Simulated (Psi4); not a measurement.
# PBE/3-21G (sweep point 2) run of C3H7B (SMILES C=CBC)

Aim: the vertical ionisation energy of C3H7B at PBE/3-21G (sweep point 2), from 2 runs. 

The calculation is run with Psi4 1.11.

5 further runs of the same task are left out: 4 that didn't finish, 1 set aside as unsound or not needed.

## Step 1: The molecule

C3H7B: 11 atoms, total charge 0, spin state singlet. SMILES: `C=CBC`. The coordinates come from a PBE0-D4/def2-TZVP relaxation. This is one conformer, not always the lowest.

Bond lengths: C1–C2 1.337 Å, C2–B3 1.544 Å, B3–C4 1.560 Å, C1–H5 1.087 Å, C1–H6 1.087 Å, C2–H7 1.091 Å, B3–H8 1.203 Å, C4–H9 1.098 Å, C4–H10 1.090 Å, C4–H11 1.098 Å. Some angles: C1–C2–B3 121.1°, C2–B3–C4 121.9°, C1–C2–H7 117.6°, B3–C2–H7 121.2°, C2–C1–H5 123.0°, C2–C1–H6 120.6°, C2–B3–H8 116.7°, C4–B3–H8 121.5°, B3–C4–H9 109.7°, B3–C4–H10 115.5°.

## Step 2: The energy at PBE/3-21G (sweep point 2)

The input, job.inp:

```
memory 1.6 GB

molecule mol {
  0 1
  C     -1.811200     0.396800     0.970100
  C     -0.942800    -0.124700     0.097600
  B      0.556800     0.239600     0.148600
  C      1.587000    -0.368900    -0.853000
  H     -2.871700     0.158400     0.964800
  H     -1.475800     1.092700     1.734300
  H     -1.331100    -0.818800    -0.648500
  H      0.894500     1.017600     1.001800
  H      1.279900    -0.144300    -1.882900
  H      2.618100    -0.040700    -0.722200
  H      1.561700    -1.464800    -0.790200
  units angstrom
  symmetry c1
}

set basis 3-21G
set puream true
set scf_type pk
set dft_radial_points 99
set dft_spherical_points 590

energy('pbe')
print_variables()
```

On the command line:

```console
$ psi4 -i job.inp -o job.out -n 1
```

job.out:

```text
[...]
  Running in c1 symmetry.
[...]
  Nuclear repulsion =   98.722250610762131
[...]
  Multiplicity = 1
[...]
  Nalpha       = 15
  Nbeta        = 15
[...]
    Number of basis functions: 50
[...]
   @RKS iter   1:  -141.97768541493355   -3.11364e-01   1.67109e-02 ADIIS/DIIS
[...]
   @RKS iter   9:  -142.35008126016402   -3.05494e-08   9.18971e-07 DIIS
[...]
    Orbital Energies [Eh]
    ---------------------
    Doubly Occupied:
       1A     -9.848278     2A     -9.819157     3A     -9.799837
       4A     -6.448456     5A     -0.696190     6A     -0.623622
       7A     -0.517111     8A     -0.438723     9A     -0.388163
      10A     -0.364672    11A     -0.347803    12A     -0.329756
      13A     -0.271831    14A     -0.259512    15A     -0.255717
[...]
  @RKS Final Energy:  -142.35008126016402
   => Energetics <=
    Nuclear Repulsion Energy =             98.7222506107621314
    One-Electron Energy =                -385.1380220994436172
    Two-Electron Energy =                 166.6855254622126381
    DFT Exchange-Correlation Energy =     -22.6198352336952127
    Empirical Dispersion Energy =           0.0000000000000000
    VV10 Nonlocal Energy =                  0.0000000000000000
    Total Energy =                       -142.3500812601640177
[...]
 Multipole Moments:
 ------------------------------------------------------------------------------------
     Multipole            Electronic (a.u.)      Nuclear  (a.u.)        Total (a.u.)
 ------------------------------------------------------------------------------------
 L = 1.  Multiply by 2.5417464519 to convert [e a0] to [Debye]
 Dipole X            :         -1.1587889            0.8485777           -0.3102112
 Dipole Y            :          0.3943521           -0.5481407           -0.1537885
 Dipole Z            :          0.7637125           -0.8643149           -0.1006024
 Magnitude           :                                                    0.3605590
[...]
```

It took 8.7 s on 1 thread of Intel Xeon 6975P-C (Granite Rapids), shared host; peak memory 0.99 GiB.

## Step 3: The doublet cation, same level

The input, job.in:

```
memory 1600 MB

molecule molecule1 {
  1 2
  C     -1.811200     0.396800     0.970100
  C     -0.942800    -0.124700     0.097600
  B      0.556800     0.239600     0.148600
  C      1.587000    -0.368900    -0.853000
  H     -2.871700     0.158400     0.964800
  H     -1.475800     1.092700     1.734300
  H     -1.331100    -0.818800    -0.648500
  H      0.894500     1.017600     1.001800
  H      1.279900    -0.144300    -1.882900
  H      2.618100    -0.040700    -0.722200
  H      1.561700    -1.464800    -0.790200
  symmetry c1
}

set globals {
  reference uks
  puream true
  scf_type pk
  dft_radial_points 99
  dft_spherical_points 590
  maxiter 100
}

e_tot, wfn = energy("pbe/3-21G", return_wfn=True)
```

On the command line:

```console
$ psi4 -i job.in -o job.out -n 1
```

job.out:

```text
[...]
  Running in c1 symmetry.
[...]
  Nuclear repulsion =   98.722250610762131
[...]
  Multiplicity = 2
[...]
  Nalpha       = 15
  Nbeta        = 14
[...]
    Number of basis functions: 50
[...]
   @UKS iter   1:  -141.72794157363586   -6.16200e-02   1.33040e-02 ADIIS/DIIS
[...]
   @UKS iter  25:  -141.97307535155483   -2.70870e-08   8.17776e-07 DIIS
[...]
   @S^2 Observed:                7.523119609E-01
[...]
    Orbital Energies [Eh]
    ---------------------
    Alpha Occupied:
       1A    -10.111520     2A    -10.097713     3A    -10.025829
       4A     -6.715180     5A     -0.966434     6A     -0.850730
       7A     -0.764951     8A     -0.694639     9A     -0.637061
      10A     -0.608379    11A     -0.568582    12A     -0.558827
      13A     -0.523390    14A     -0.515723    15A     -0.512100
    Alpha Virtual:
      16A     -0.333214    17A     -0.217186    18A     -0.101286
      19A     -0.088003    20A     -0.061461    21A     -0.059193
      22A     -0.033582    23A     -0.026343    24A      0.019003
      25A      0.051366    26A      0.067963    27A      0.136506
[...]
  @UKS Final Energy:  -141.97307535155483
   => Energetics <=
    Nuclear Repulsion Energy =             98.7222506107621314
    One-Electron Energy =                -377.7604275506150771
    Two-Electron Energy =                 159.3469688454566153
    DFT Exchange-Correlation Energy =     -22.2818672571584742
    Empirical Dispersion Energy =           0.0000000000000000
    VV10 Nonlocal Energy =                  0.0000000000000000
    Total Energy =                       -141.9730753515548258
[...]
 Multipole Moments:
 ------------------------------------------------------------------------------------
     Multipole            Electronic (a.u.)      Nuclear  (a.u.)        Total (a.u.)
 ------------------------------------------------------------------------------------
 L = 1.  Multiply by 2.5417464519 to convert [e a0] to [Debye]
 Dipole X            :         -1.2678561            0.8485777           -0.4192784
 Dipole Y            :          0.5863159           -0.5481407            0.0381752
 Dipole Z            :          0.9692872           -0.8643149            0.1049723
 Magnitude           :                                                    0.4339019
[...]
```

It took 26 s on 1 thread of Intel Xeon 6975P-C (Granite Rapids), shared host; peak memory 0.99 GiB.

## Step 4: Summary of results

At PBE/3-21G (sweep point 2):

| quantity | value |
| --- | --- |
| singlet C3H7B: total energy | -142.35008 Eh |
| singlet C3H7B: dipole moment | 0.92 D |
| singlet C3H7B: HOMO energy | -6.96 eV |
| singlet C3H7B: LUMO energy | -2.26 eV |
| singlet C3H7B: HOMO–LUMO gap | 4.70 eV |
| doublet cation: total energy | -141.97308 Eh |
| doublet cation: HOMO energy (highest over α and β) | -13.53 eV |
| doublet cation: LUMO energy (lowest over α and β) | -13.47 eV |
| doublet cation: ⟨S²⟩ | 0.752 |
| vertical ionisation energy (to the doublet cation) | 10.259 eV |

Removing an electron at fixed nuclei costs 10.26 eV (237 kcal/mol). −ε(HOMO) before ionisation, 6.96 eV, is 3.30 eV below this ionisation energy.
